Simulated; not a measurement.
**C7H4FNO: harmonic frequencies at the relaxed geometry from a Python script**

At which frequencies does C7H4FNO vibrate? The task is harmonic frequencies at the relaxed geometry, for C7H4FNO.

Computed with an electronic-structure code, driven from Python. Level of theory: B3LYP/6-31G*.

### 1 The system

Bond lengths (14 of 15 bonds, heavy atoms first): F1–C2 1.335 Å, C2–C3 1.403 Å, C3–C4 1.430 Å, C4–C5 1.417 Å, C5–C6 1.408 Å, C6–N7 1.344 Å, N7–O8 1.389 Å, O8–C9 1.359 Å, C2–C10 1.385 Å, C6–C10 1.437 Å, C9–C10 1.360 Å, C3–H11 1.089 Å, C4–H12 1.091 Å, C5–H13 1.082 Å. Angles (14 of 23 angles, heavy atoms first): F1–C2–C3 122.6°, F1–C2–C10 124.6°, C3–C2–C10 112.8°, C2–C3–C4 122.8°, C3–C4–C5 123.6°, C4–C5–C6 114.0°, C5–C6–N7 130.8°, C5–C6–C10 120.5°, N7–C6–C10 108.7°, C6–N7–O8 106.6°, N7–O8–C9 110.2°, O8–C9–C10 108.1°, C2–C10–C6 126.3°, C2–C10–C9 127.2°.

No structure file is read: the coordinates are typed or built in the script.

### 2 Script

Contents of freq_c7h4fno.py:

```python
import itertools

import dft as az
from ase import Atoms
from ase.data import atomic_numbers, covalent_radii
from ase.thermochemistry import IdealGasThermo
import numpy as np

GEOMETRY = """
F     0.60980    2.61980   -0.13640
C     0.08190    1.39650   -0.05640
C    -1.30010    1.17540    0.04410
C    -1.87080   -0.13340    0.13010
C    -1.10340   -1.32460    0.12220
C     0.28440   -1.11210    0.02160
N     1.30600   -1.98510   -0.01500
O     2.46800   -1.23160   -0.12030
C     2.16600    0.09350   -0.14840
C     0.81450    0.22060   -0.06260
H    -1.96190    2.04010    0.05690
H    -2.95580   -0.21800    0.20580
H    -1.54150   -2.31160    0.18750
H     3.00290    0.77050   -0.22920
"""


def main() -> None:
    mol = az.Crystal.molecule()
    for line in GEOMETRY.strip().splitlines():
        symbol, *xyz = line.split()
        mol = mol.atom(symbol, [float(v) for v in xyz])

    calc = mol.calculation().basis(gaussian="6-31G*").functional("B3LYP")
    symbols = [site.symbol for site in mol.cartesian_sites]
    start = np.array([site.position_ang for site in mol.cartesian_sites], dtype=float)
    data = calc.relax(force_tolerance=0.003).run().report
    end = np.array(data["positions_ang"])

    radius = [covalent_radii[atomic_numbers[s]] for s in symbols]
    span = lambda where, i, j: np.linalg.norm(where[i] - where[j])
    bonded = [(i, j) for i, j in itertools.combinations(range(len(symbols)), 2) if min(span(start, i, j), span(end, i, j)) < 1.2 * (radius[i] + radius[j])]
    print("pair        before    after (A)")
    for i, j in bonded:
        print(f"{symbols[i]}{i}-{symbols[j]}{j}".ljust(10), f"{span(start, i, j):8.4f} {span(end, i, j):8.4f}")
    for first, second in list(itertools.combinations(bonded, 2)):
        shared = set(first) & set(second)
        if shared and symbols[(j := shared.pop())] != "H":
            i, k = sorted((set(first) | set(second)) - {j})
            u, v = end[i] - end[j], end[k] - end[j]
            angle = np.degrees(np.arccos(np.clip(u @ v / np.linalg.norm(u) / np.linalg.norm(v), -1, 1)))
            print(f"final angle {symbols[i]}{i}-{symbols[j]}{j}-{symbols[k]}{k}: {angle:.2f} deg")

    minimum = az.Crystal.molecule()
    for symbol, place in zip(symbols, end):
        minimum = minimum.atom(symbol, place.tolist())
    vibrating = (
        minimum.calculation()
        .basis(gaussian="6-31G*")
        .functional("B3LYP")
        .phonons(temperatures=(200, 600, 100))
    )
    vib = vibrating.run().report["vibrations"]
    sums = vib["harmonic_sums"]
    modes = [m["omega_inv_cm"] for m in sums["modes_at_gamma"] if m["rigid_motion"] == "no"]
    for number, w in enumerate(modes, start=1):
        print(f"mode {number:2d} {w:9.1f} 1/cm {w / 8065.544 * 1000:8.2f} meV")
    print("imaginary modes:", sum(w < 0 for w in modes), " zero-point energy:", round(sums["zero_point_energy_ev"], 4), "eV")
    gas = IdealGasThermo(vib_energies=[w / 8065.544 for w in modes if w > 0], geometry="linear" if len(modes) == 3 * len(symbols) - 5 else "nonlinear",
                         atoms=Atoms(symbols, positions=end), symmetrynumber=1, spin=0.0)
    print(f"H(298 K) - E = {gas.get_enthalpy(298.15, verbose=False):.4f} eV")
    print(f"S(298 K, 1 bar) = {96485.33 * gas.get_entropy(298.15, 1e5, verbose=False):.1f} J/(mol K) with symmetry number 1")

    heavier = vibrating.phonons(masses={"H": 2.014102}).run().report["vibrations"]["harmonic_sums"]
    print("deuterated (1/cm):", " ".join(f"{m['omega_inv_cm']:.0f}" for m in heavier["modes_at_gamma"] if m["rigid_motion"] == "no"))
    print("zero-point energy falls by", round(sums["zero_point_energy_ev"] - heavier["zero_point_energy_ev"], 4), "eV")


if __name__ == "__main__":
    main()
```

### 3 The calls as engine input

The engine receives this input (first run):

```yaml
crystal:
  periodic: [false, false, false]
  atoms:
    - { symbol: F, position_ang: [0.6098, 2.6198, -0.1364] }
    - { symbol: C, position_ang: [0.0819, 1.3965, -0.0564] }
    - { symbol: C, position_ang: [-1.3001, 1.1754, 0.0441] }
    - { symbol: C, position_ang: [-1.8708, -0.1334, 0.1301] }
    - { symbol: C, position_ang: [-1.1034, -1.3246, 0.1222] }
    - { symbol: C, position_ang: [0.2844, -1.1121, 0.0216] }
    - { symbol: "N", position_ang: [1.306, -1.9851, -0.015] }
    - { symbol: O, position_ang: [2.468, -1.2316, -0.1203] }
    - { symbol: C, position_ang: [2.166, 0.0935, -0.1484] }
    - { symbol: C, position_ang: [0.8145, 0.2206, -0.0626] }
    - { symbol: H, position_ang: [-1.9619, 2.0401, 0.0569] }
    - { symbol: H, position_ang: [-2.9558, -0.218, 0.2058] }
    - { symbol: H, position_ang: [-1.5415, -2.3116, 0.1875] }
    - { symbol: H, position_ang: [3.0029, 0.7705, -0.2292] }
basis:
  gaussian:
    orbitals: "6-31G*"
hamiltonian:
  xc: b3lyp
relax:
  f_tol: 0.003
```

### 4 Launch

The run is started by

```
$ python freq_c7h4fno.py
```

What it wrote:

```text
pair        before    after (A)
F0-C1        1.3347   1.3462
C1-C2        1.4032   1.3627
C1-C9        1.3855   1.4193
C2-C3        1.4304   1.4371
C2-H10       1.0890   1.0845
C3-C4        1.4170   1.3691
C3-H11       1.0909   1.0862
C4-C5        1.4076   1.4290
C4-H12       1.0818   1.0841
C5-N6        1.3443   1.3294
C5-C9        1.4367   1.4414
N6-O7        1.3889   1.3967
O7-C8        1.3594   1.3369
C8-C9        1.3602   1.3724
C8-H13       1.0795   1.0799
final angle F0-C1-C2: 121.57 deg
final angle F0-C1-C9: 118.40 deg
final angle C2-C1-C9: 120.03 deg
final angle C1-C2-C3: 119.92 deg
final angle C1-C2-H10: 119.62 deg
final angle C1-C9-C5: 119.32 deg
final angle C1-C9-C8: 137.13 deg
final angle C3-C2-H10: 120.46 deg
final angle C2-C3-C4: 122.85 deg
final angle C2-C3-H11: 117.67 deg
final angle C4-C3-H11: 119.47 deg
final angle C3-C4-C5: 117.46 deg
final angle C3-C4-H12: 122.23 deg
final angle C5-C4-H12: 120.31 deg
final angle C4-C5-N6: 128.01 deg
final angle C4-C5-C9: 120.41 deg
final angle N6-C5-C9: 111.58 deg
final angle C5-N6-O7: 104.52 deg
final angle C5-C9-C8: 103.54 deg
final angle N6-O7-C8: 111.06 deg
final angle O7-C8-C9: 109.30 deg
final angle O7-C8-H13: 116.46 deg
final angle C9-C8-H13: 134.24 deg
mode  1     182.8 1/cm    22.67 meV
mode  2     224.2 1/cm    27.80 meV
mode  3     271.2 1/cm    33.62 meV
mode  4     294.9 1/cm    36.57 meV
mode  5     480.8 1/cm    59.61 meV
mode  6     497.4 1/cm    61.67 meV
mode  7     538.7 1/cm    66.79 meV
mode  8     587.5 1/cm    72.85 meV
mode  9     610.8 1/cm    75.73 meV
mode 10     617.8 1/cm    76.60 meV
mode 11     681.9 1/cm    84.55 meV
mode 12     735.4 1/cm    91.18 meV
mode 13     799.5 1/cm    99.13 meV
mode 14     807.5 1/cm   100.11 meV
mode 15     872.7 1/cm   108.21 meV
mode 16     883.4 1/cm   109.53 meV
mode 17     908.5 1/cm   112.64 meV
mode 18     940.7 1/cm   116.64 meV
mode 19     980.5 1/cm   121.56 meV
mode 20    1052.0 1/cm   130.43 meV
mode 21    1104.1 1/cm   136.89 meV
mode 22    1164.2 1/cm   144.34 meV
mode 23    1191.1 1/cm   147.68 meV
mode 24    1287.2 1/cm   159.60 meV
mode 25    1295.0 1/cm   160.56 meV
mode 26    1393.9 1/cm   172.82 meV
mode 27    1419.2 1/cm   175.95 meV
mode 28    1436.3 1/cm   178.07 meV
mode 29    1502.8 1/cm   186.32 meV
mode 30    1570.3 1/cm   194.70 meV
mode 31    1631.3 1/cm   202.26 meV
mode 32    1711.3 1/cm   212.18 meV
mode 33    3201.8 1/cm   396.97 meV
mode 34    3228.9 1/cm   400.33 meV
mode 35    3234.0 1/cm   400.96 meV
mode 36    3299.2 1/cm   409.05 meV
imaginary modes: 0  zero-point energy: 2.6433 eV
H(298 K) - E = 2.8524 eV
S(298 K, 1 bar) = 344.5 J/(mol K) with symmetry number 1
deuterated (1/cm): 173 217 266 270 460 474 487 538 566 581 596 665 674 734 764 776 801 826 853 876 925 1009 1017 1148 1217 1279 1373 1425 1480 1532 1606 1691 2363 2388 2396 2449
zero-point energy falls by 0.3561 eV
```

Wall time 36 min (1 thread of Arm Neoverse V1, shared host); peak memory 0.61 GiB.

### 5 Inputs of later runs

The engine's inputs for the other runs:

Run 2, against run 1:

```diff
@@ -4,14 +4,14 @@
-    - { symbol: F, position_ang: [0.6098, 2.6198, -0.1364] }
-    - { symbol: C, position_ang: [0.0819, 1.3965, -0.0564] }
-    - { symbol: C, position_ang: [-1.3001, 1.1754, 0.0441] }
-    - { symbol: C, position_ang: [-1.8708, -0.1334, 0.1301] }
-    - { symbol: C, position_ang: [-1.1034, -1.3246, 0.1222] }
-    - { symbol: C, position_ang: [0.2844, -1.1121, 0.0216] }
-    - { symbol: "N", position_ang: [1.306, -1.9851, -0.015] }
-    - { symbol: O, position_ang: [2.468, -1.2316, -0.1203] }
-    - { symbol: C, position_ang: [2.166, 0.0935, -0.1484] }
-    - { symbol: C, position_ang: [0.8145, 0.2206, -0.0626] }
-    - { symbol: H, position_ang: [-1.9619, 2.0401, 0.0569] }
-    - { symbol: H, position_ang: [-2.9558, -0.218, 0.2058] }
-    - { symbol: H, position_ang: [-1.5415, -2.3116, 0.1875] }
-    - { symbol: H, position_ang: [3.0029, 0.7705, -0.2292] }
+    - { symbol: F, position_ang: [0.532288806311524, 2.6137806827352548, -0.13100015568820944] }
+    - { symbol: C, position_ang: [-0.0016336918296337368, 1.3806518056370927, -0.05029523419723272] }
+    - { symbol: C, position_ang: [-1.3476005484902676, 1.1910248197383353, 0.04675382902308701] }
+    - { symbol: C, position_ang: [-1.879622529693244, -0.14132115017130242, 0.13098173278238928] }
+    - { symbol: C, position_ang: [-1.0888843106885813, -1.2589692673299884, 0.11880475141871899] }
+    - { symbol: C, position_ang: [0.3233753156153657, -1.0658838727337308, 0.017244071656806786] }
+    - { symbol: "N", position_ang: [1.2762827111691986, -1.9923638271150437, -0.01274498438313719] }
+    - { symbol: O, position_ang: [2.4657357709599528, -1.268059533432154, -0.11882236882471273] }
+    - { symbol: C, position_ang: [2.2263012109031344, 0.046794625619370485, -0.15073951427756063] }
+    - { symbol: C, position_ang: [0.8736980758809991, 0.26355939400727196, -0.06810974190386104] }
+    - { symbol: H, position_ang: [-2.010268740259415, 2.0493838025386744, 0.059787385769558485] }
+    - { symbol: H, position_ang: [-2.9576658367294986, -0.2501845071339713, 0.20713322773926546] }
+    - { symbol: H, position_ang: [-1.5010163231605558, -2.2596183482199703, 0.18292030518262786] }
+    - { symbol: H, position_ang: [3.0890100900110204, 0.6912053758601605, -0.23201330429774003] }
@@ -23,2 +23,5 @@
-relax:
-  f_tol: 0.003
+phonons:
+  temperatures:
+    t_min: 200.0
+    t_max: 600.0
+    t_step: 100.0
```

Run 3, against run 1:

```diff
@@ -4,14 +4,14 @@
-    - { symbol: F, position_ang: [0.6098, 2.6198, -0.1364] }
-    - { symbol: C, position_ang: [0.0819, 1.3965, -0.0564] }
-    - { symbol: C, position_ang: [-1.3001, 1.1754, 0.0441] }
-    - { symbol: C, position_ang: [-1.8708, -0.1334, 0.1301] }
-    - { symbol: C, position_ang: [-1.1034, -1.3246, 0.1222] }
-    - { symbol: C, position_ang: [0.2844, -1.1121, 0.0216] }
-    - { symbol: "N", position_ang: [1.306, -1.9851, -0.015] }
-    - { symbol: O, position_ang: [2.468, -1.2316, -0.1203] }
-    - { symbol: C, position_ang: [2.166, 0.0935, -0.1484] }
-    - { symbol: C, position_ang: [0.8145, 0.2206, -0.0626] }
-    - { symbol: H, position_ang: [-1.9619, 2.0401, 0.0569] }
-    - { symbol: H, position_ang: [-2.9558, -0.218, 0.2058] }
-    - { symbol: H, position_ang: [-1.5415, -2.3116, 0.1875] }
-    - { symbol: H, position_ang: [3.0029, 0.7705, -0.2292] }
+    - { symbol: F, position_ang: [0.532288806311524, 2.6137806827352548, -0.13100015568820944] }
+    - { symbol: C, position_ang: [-0.0016336918296337368, 1.3806518056370927, -0.05029523419723272] }
+    - { symbol: C, position_ang: [-1.3476005484902676, 1.1910248197383353, 0.04675382902308701] }
+    - { symbol: C, position_ang: [-1.879622529693244, -0.14132115017130242, 0.13098173278238928] }
+    - { symbol: C, position_ang: [-1.0888843106885813, -1.2589692673299884, 0.11880475141871899] }
+    - { symbol: C, position_ang: [0.3233753156153657, -1.0658838727337308, 0.017244071656806786] }
+    - { symbol: "N", position_ang: [1.2762827111691986, -1.9923638271150437, -0.01274498438313719] }
+    - { symbol: O, position_ang: [2.4657357709599528, -1.268059533432154, -0.11882236882471273] }
+    - { symbol: C, position_ang: [2.2263012109031344, 0.046794625619370485, -0.15073951427756063] }
+    - { symbol: C, position_ang: [0.8736980758809991, 0.26355939400727196, -0.06810974190386104] }
+    - { symbol: H, position_ang: [-2.010268740259415, 2.0493838025386744, 0.059787385769558485] }
+    - { symbol: H, position_ang: [-2.9576658367294986, -0.2501845071339713, 0.20713322773926546] }
+    - { symbol: H, position_ang: [-1.5010163231605558, -2.2596183482199703, 0.18292030518262786] }
+    - { symbol: H, position_ang: [3.0890100900110204, 0.6912053758601605, -0.23201330429774003] }
@@ -23,2 +23,7 @@
-relax:
-  f_tol: 0.003
+phonons:
+  temperatures:
+    t_min: 200.0
+    t_max: 600.0
+    t_step: 100.0
+  masses:
+    - { species: H, mass: 2.014102 }
```

### 6 Run by run

From the records of these 3 runs:

| run | kind of run | energy from run 2 (eV) | SCF cycles in all | CPU time (s) |
| --- | --- | --- | --- | --- |
| 1 | relaxation | 0.0000 | 75 | 130 |
| 2 | phonons | 0.0000 | 523 | 1000 |
| 3 | phonons | 0.0000 | 523 | 1000 |

### 7 The relaxation of run 1, step by step

The steps of the relaxation:

| step | E - E(step 1) (eV) | largest force component (eV/Å) |
| --- | --- | --- |
| 1 | 0.0000 | 3.6807 |
| 2 | -0.2574 | 1.8387 |
| 3 | -0.3366 | 0.2258 |
| 4 | -0.3393 | 0.0832 |
| 5 | -0.3398 | 0.0318 |
| 6 | -0.3398 | 0.0065 |
| 7 | -0.3398 | 0.0010 |

Step 1 is the start.

Before: Bond lengths (14 of 15 bonds, heavy atoms first): F1–C2 1.335 Å, C2–C3 1.403 Å, C3–C4 1.430 Å, C4–C5 1.417 Å, C5–C6 1.408 Å, C6–N7 1.344 Å, N7–O8 1.389 Å, O8–C9 1.359 Å, C2–C10 1.385 Å, C6–C10 1.437 Å, C9–C10 1.360 Å, C3–H11 1.089 Å, C4–H12 1.091 Å, C5–H13 1.082 Å. Angles (14 of 23 angles, heavy atoms first): F1–C2–C3 122.6°, F1–C2–C10 124.6°, C3–C2–C10 112.8°, C2–C3–C4 122.8°, C3–C4–C5 123.6°, C4–C5–C6 114.0°, C5–C6–N7 130.8°, C5–C6–C10 120.5°, N7–C6–C10 108.7°, C6–N7–O8 106.6°, N7–O8–C9 110.2°, O8–C9–C10 108.1°, C2–C10–C6 126.3°, C2–C10–C9 127.2°.

After: Bond lengths (14 of 15 bonds, heavy atoms first): F1–C2 1.346 Å, C2–C3 1.363 Å, C3–C4 1.437 Å, C4–C5 1.369 Å, C5–C6 1.429 Å, C6–N7 1.329 Å, N7–O8 1.397 Å, O8–C9 1.337 Å, C2–C10 1.419 Å, C6–C10 1.441 Å, C9–C10 1.372 Å, C3–H11 1.084 Å, C4–H12 1.086 Å, C5–H13 1.084 Å. Angles (14 of 23 angles, heavy atoms first): F1–C2–C3 121.6°, F1–C2–C10 118.4°, C3–C2–C10 120.0°, C2–C3–C4 119.9°, C3–C4–C5 122.9°, C4–C5–C6 117.5°, C5–C6–N7 128.0°, C5–C6–C10 120.4°, N7–C6–C10 111.6°, C6–N7–O8 104.5°, N7–O8–C9 111.1°, O8–C9–C10 109.3°, C2–C10–C6 119.3°, C2–C10–C9 137.1°.

### 8 Harmonic frequencies

Frequencies (cm⁻¹; negative: imaginary): 183, 224, 271, 295, 481, 497, 539, 588, 611, 618, 682, 735, 800, 807, 873, 883, 908, 941, 980, 1052, 1104, 1164, 1191, 1287, 1295, 1394, 1419, 1436, 1503, 1570, 1631, 1711, 3202, 3229, 3234, 3299.

### 9 Outcome

| quantity | value |
| --- | --- |
| runs compared | 3 |
| highest frequency | 3299 cm⁻¹ |
| imaginary modes | 0 |
| zero-point energy | 2.643 eV |

The dearest, run 3, took some 7.7 times as long as run 1. Run 1: The relaxation took 6 moves; the largest shift is 0.117 Å, of atom 14 (H). All frequencies are real, so the geometry is a minimum. The values are harmonic; measured fundamentals also hold anharmonic shifts, mostly downward for stretches. Notes:
- The frequencies are harmonic and unscaled, in a modest basis.
- b3lyp holds the VWN-RPA fit, as in Gaussian; the form of ORCA and Turbomole is b3lyp5.
- The entropy takes a symmetry number of 1; a symmetric molecule's is lower by R ln(sigma).
